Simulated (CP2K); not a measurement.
**C2Cl3F3 (1,1,1-trichlorotrifluoroethane): GFN1-xTB**

What is the energy change on altering one bond length of C2Cl3F3 (1,1,1-trichlorotrifluoroethane) at GFN1-xTB? 

Program for the calculation: CP2K 2026.2.

2 further runs of the same task are left out: 1 that didn't finish, 1 set aside as unsound or not needed.

**1. The molecule**

C2Cl3F3: 8 atoms, total charge 0, spin state singlet. SMILES: `FC(F)(F)C(Cl)(Cl)Cl`. The shape is that of a GFN2-xTB optimisation.

Bond lengths: F1–C2 1.331 Å, C2–F3 1.331 Å, C2–F4 1.331 Å, C2–C5 1.542 Å, C5–Cl6 1.771 Å, C5–Cl7 1.771 Å, C5–Cl8 1.769 Å. Some angles: F1–C2–F3 107.5°, F1–C2–F4 107.5°, F1–C2–C5 111.4°, F3–C2–F4 107.5°, F3–C2–C5 111.3°, F4–C2–C5 111.4°, C2–C5–Cl6 108.5°, C2–C5–Cl7 108.5°, C2–C5–Cl8 108.5°, Cl6–C5–Cl7 110.3°.

**2. The energy at GFN1-xTB**

The input, qs.inp:

```
&GLOBAL
   PROJECT_NAME qs
   RUN_TYPE ENERGY
   PRINT_LEVEL MEDIUM
&END GLOBAL
&FORCE_EVAL
   METHOD Quickstep
   &DFT
      CHARGE 0
      MULTIPLICITY 1
      &QS
         METHOD XTB
         EPS_DEFAULT 1.0E-10
         &XTB
            GFN_TYPE TBLITE
            &TBLITE
               METHOD GFN1
            &END TBLITE
            CHECK_ATOMIC_CHARGES F
         &END XTB
      &END QS
      &POISSON
         PERIODIC NONE
         POISSON_SOLVER ANALYTIC
      &END POISSON
      &SCF
         SCF_GUESS ATOMIC
         EPS_SCF 1.0E-06
         MAX_SCF 150
         ADDED_MOS 4
         &DIAGONALIZATION
            ALGORITHM STANDARD
         &END DIAGONALIZATION
         &MIXING
            METHOD DIRECT_P_MIXING
            ALPHA 0.4
         &END MIXING
         &SMEAR ON
            METHOD FERMI_DIRAC
            ELECTRONIC_TEMPERATURE [K] 300
         &END SMEAR
      &END SCF
      &PRINT
         &MOMENTS
            PERIODIC F
            REFERENCE COM
            MAX_MOMENT 1
         &END MOMENTS
         &MO ON
            ENERGIES T
            OCCUPATION_NUMBERS T
            NDIGITS 6
            &EACH
               QS_SCF 0
            &END EACH
            ADD_LAST NUMERIC
         &END MO
         &HIRSHFELD OFF
         &END HIRSHFELD
      &END PRINT
   &END DFT
   &SUBSYS
      &CELL
         ABC [angstrom] 12.9 13.7 13.2
         PERIODIC NONE
      &END CELL
      &COORD
         F      0.576830    -1.686630    -0.102900
         C      0.235510    -0.493670    -0.583990
         F     -0.732360    -0.684430    -1.477500
         F      1.289910    -0.006960    -1.233520
         C     -0.219500     0.456900     0.542270
         Cl    -0.652570     2.015460    -0.179200
         Cl     1.121140     0.659500     1.681950
         Cl    -1.618960    -0.260180     1.352880
      &END COORD
      &TOPOLOGY
         &CENTER_COORDINATES
         &END CENTER_COORDINATES
      &END TOPOLOGY
   &END SUBSYS
&END FORCE_EVAL
```

On the command line:

```sh
$ OMP_NUM_THREADS=1 cp2k.psmp -i qs.inp -o qs.out
```

What it wrote:

```text
CP2K| version string:                                       CP2K version 2026.2
[...]
 GLOBAL| Method name                                                        CP2K
[...]
 GLOBAL| Run type                                                         ENERGY
[...]
                             - Atoms:                                          8
[...]
                             - Spherical basis functions:                     47
[...]
 Number of electrons:                                                         50
[...]
  *** SCF run converged in    12 steps ***
[...]
  Fermi energy:                                                -0.30497512024743
[...]
 TB_DIPOLE| Moment [Debye]         -0.48092105       0.98885177       1.18050916
 TB_DIPOLE| Derivative [a.u.]       0.00000000       0.00000000       0.00000000
[...]
 ENERGY| Total FORCE_EVAL ( QS ) energy [hartree]            -32.405028419336240
[...]
```

It took 0.47 s on 1 thread of Arm Neoverse N1, shared host; peak memory 0.14 GiB.

**3. The distorted shape**

The input, calc.inp:

```
&force_eval
 method QUICKSTEP
 &dft
  &qs
   method XTB
   eps_default 1.0E-10
   &xtb
    gfn_type TBLITE
    &tblite
     method GFN1
    &end tblite
    check_atomic_charges F
   &end xtb
  &end qs
  &poisson
   periodic NONE
   poisson_solver ANALYTIC
  &end poisson
  &scf
   scf_guess ATOMIC
   eps_scf 1.0E-06
   max_scf 150
   added_mos 4
   &diagonalization
    algorithm STANDARD
   &end diagonalization
   &mixing
    method DIRECT_P_MIXING
    alpha 0.4
   &end mixing
   &smear ON
    method FERMI_DIRAC
    electronic_temperature [K] 300
   &end smear
  &end scf
  &print
   &moments
    periodic F
    reference COM
    max_moment 1
   &end moments
   &mo ON
    energies T
    occupation_numbers T
    ndigits 6
    &each
     qs_scf 0
    &end each
    add_last NUMERIC
   &end mo
   &hirshfeld OFF
   &end hirshfeld
  &end print
 &end dft
 &subsys
  &cell
   abc 12.9 15.3 13.2
   periodic NONE
  &end cell
  &coord
   F      1.009896    -3.245176     0.618563
   C      0.668576    -2.052216     0.137473
   F     -0.299294    -2.242976    -0.756037
   F      1.722976    -1.565506    -0.512057
   C      0.213566    -1.101646     1.263733
   Cl    -0.652570     2.015460    -0.179200
   Cl     1.554206    -0.899046     2.403413
   Cl    -1.185894    -1.818726     2.074343
  &end coord
  &topology
   &center_coordinates
   &end center_coordinates
  &end topology
 &end subsys
&end force_eval

&global
 project_name calc
 run_type ENERGY
 print_level MEDIUM
&end global
```

On the command line:

```sh
$ OMP_NUM_THREADS=1 cp2k.psmp calc.inp > calc.out
```

What it wrote:

```text
CP2K| version string:                                       CP2K version 2026.2
[...]
 GLOBAL| Method name                                                        CP2K
[...]
 GLOBAL| Run type                                                         ENERGY
[...]
                             - Atoms:                                          8
[...]
                             - Spherical basis functions:                     47
[...]
 Number of electrons:                                                         50
[...]
  *** SCF run converged in    30 steps ***
[...]
  Fermi energy:                                                -0.44363627967790
[...]
 TB_DIPOLE| Moment [Debye]          0.36618080      -2.45528465       3.70611912
 TB_DIPOLE| Derivative [a.u.]       0.00000000       0.00000000       0.00000000
[...]
 ENERGY| Total FORCE_EVAL ( QS ) energy [hartree]            -32.267150733241749
[...]
```

Run time: 0.51 s. Hardware: 1 thread of Arm Neoverse N1, shared host; peak memory 0.14 GiB.

**4. Summary of results**

Level: GFN1-xTB.

| quantity | value |
| --- | --- |
| first shape: total energy | -32.40503 Eh |
| first shape: dipole moment (from atomic charges alone) | 1.61 D |
| first shape: HOMO energy | -13.15 eV |
| first shape: LUMO energy | -7.42 eV |
| first shape: HOMO–LUMO gap | 5.73 eV |
| distorted shape: total energy | -32.26715 Eh |
| distorted shape: dipole moment (from atomic charges alone) | 4.46 D |
| distorted shape: HOMO energy | -12.16 eV |
| distorted shape: LUMO energy | -12.01 eV |
| distorted shape: HOMO–LUMO gap | 0.15 eV |
| energy change with the C5–Cl6 bond stretched from 1.771 to 3.542 Å | 3.752 eV |

One bond (distorted shape) is far stretched, which a spin-restricted single reference describes badly. With the C5–Cl6 bond stretched from 1.771 to 3.542 Å the energy rises by 3.75 eV (362 kJ/mol). The first shape isn't relaxed at this level, so the change isn't measured from a minimum. A restricted reference can't describe the breaking bond well at this length. The dipole (first shape) comes from point charges on the atoms alone, without atomic dipoles, so it is partial. The dipole (distorted shape) comes from point charges on the atoms alone, without atomic dipoles, so it is partial.
